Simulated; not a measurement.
# HfZr2Te6: properties of a relaxed candidate

This session takes a relaxed cell of HfZr2Te6 and sets out to see whether it has a gap, which orbitals make up the states near it and how charge is shared.

Method: DFT PBE, scalar-relativistic, plane waves, PAW.

3 further runs of the same task are left out: 2 that didn't finish, 1 set aside as unsound or not needed.

### 1 The system as given

Symmetry: P-31m, No. 162, trigonal system. The conventional cell has a = 6.894 Å, b = 6.894 Å, c = 7.113 Å, α = 90.00°, β = 90.00°, γ = 120.00°. Zr (site symmetry 32) is surrounded by 6 Te at 2.92 Å. Hf (site symmetry -3m) is surrounded by 6 Te at 2.90 Å. Around Te (site symmetry m) lie 1 Hf at 2.90 Å and 2 Zr at 2.92 Å.

As a file:

```xyz
9
Lattice="6.8944 0.0000 0.0000 -3.4472 5.9707 0.0000 0.0000 0.0000 7.1134" Properties=species:S:1:pos:R:3 pbc="T T T"
Zr    0.0000    3.9805    0.0000
Zr    3.4472    1.9902    0.0000
Hf    0.0000    0.0000    0.0000
Te    4.6106    0.0000    5.3276
Te    1.1419    1.9779    5.3276
Te   -2.3053    3.9929    5.3276
Te    2.2838    0.0000    1.7858
Te   -1.1419    1.9779    1.7858
Te    2.3053    3.9929    1.7858
```

It is the end of an earlier relaxation with the same method, from a generated guess; it needn't be the stable form of this composition. At a tolerance of 0.05 Å it has space group P-31m (No. 162); it has 32.54 Å³/atom, an uncorrected energy of -0.87 eV/atom over the elements.

### 2 Electronic structure at the relaxed geometry

input.yaml

```yaml
crystal:
  lattice:
    - [6.8944168783, 0.0, 0.0]
    - [-3.4472084392, 5.9707401609, 0.0]
    - [0.0, 0.0, 7.1133819515]
  atoms:
    - { symbol: Zr, position: [0.3333333333, 0.6666666667, 0.0] }
    - { symbol: Zr, position: [0.6666666667, 0.3333333333, 0.0] }
    - { symbol: Hf, position: [0.0, 0.0, 0.0] }
    - { symbol: Te, position: [0.6687414251, 0.0, 0.7489535159] }
    - { symbol: Te, position: [0.3312585749, 0.3312585749, 0.7489535159] }
    - { symbol: Te, position: [0.0, 0.6687414251, 0.7489535159] }
    - { symbol: Te, position: [0.3312585749, 0.0, 0.2510464841] }
    - { symbol: Te, position: [0.0, 0.3312585749, 0.2510464841] }
    - { symbol: Te, position: [0.6687414251, 0.6687414251, 0.2510464841] }
basis:
  ecutwfc: 420
kpoints:
  mp_grid: { grid: [6, 6, 6] }
  band_path:
    path:
      - [[0.0, 0.0, 0.0], [0.5, 0.0, 0.0], [0.33333333, 0.33333333, 0.0], [0.0, 0.0, 0.0], [0.0, 0.0, 0.5], [0.5, 0.0, 0.5], [0.33333333, 0.33333333, 0.5], [0.0, 0.0, 0.5]]
      - [[0.5, 0.0, 0.5], [0.5, 0.0, 0.0]]
      - [[0.33333333, 0.33333333, 0.5], [0.33333333, 0.33333333, 0.0], [0.33333333, 0.33333333, -0.5]]
    npoints: 14
hamiltonian:
  xc: pbe
scf:
  occupations: { method: gaussian, width: 0.1 }
  n_extra_bands: 22
output:
  forces: true
  stress: true
  eigenvalues: true
  populations: true
  dos: { projected: true, de: 0.02, nscf_kmesh: { grid: [8, 8, 8] } }
  bader: true
  write_density: true
  write_potential: true
  elf: true
  volumetric_format: npy
```

On the command line:

```sh
> dft run input.yaml --threads 1 --pin off --max-ram 2560MiB --backend cpu --events-out ev --progress --plain --runs-dir out
```

**Question.** What will these runs give? Wanted: gap; states at the Fermi level; Bader charges.

As calculated:

```
                 quantity                           value
                      gap                    none (metal)
states at the Fermi level            2.53 per eV per cell
            Bader charges  Zr +1.63, Hf +1.68, Te -0.82 e
```

Bands cross the Fermi level: a metal at this level of theory. Of the projected weight within 0.25 eV of the Fermi level, the largest part is Zr 4d (43 %) and Te 5p (39 %). Bader charges reach 1.7 e, so charge transfer in this metal is strong. These runs have no spin-orbit coupling; with Hf, Te it would split and shift bands.
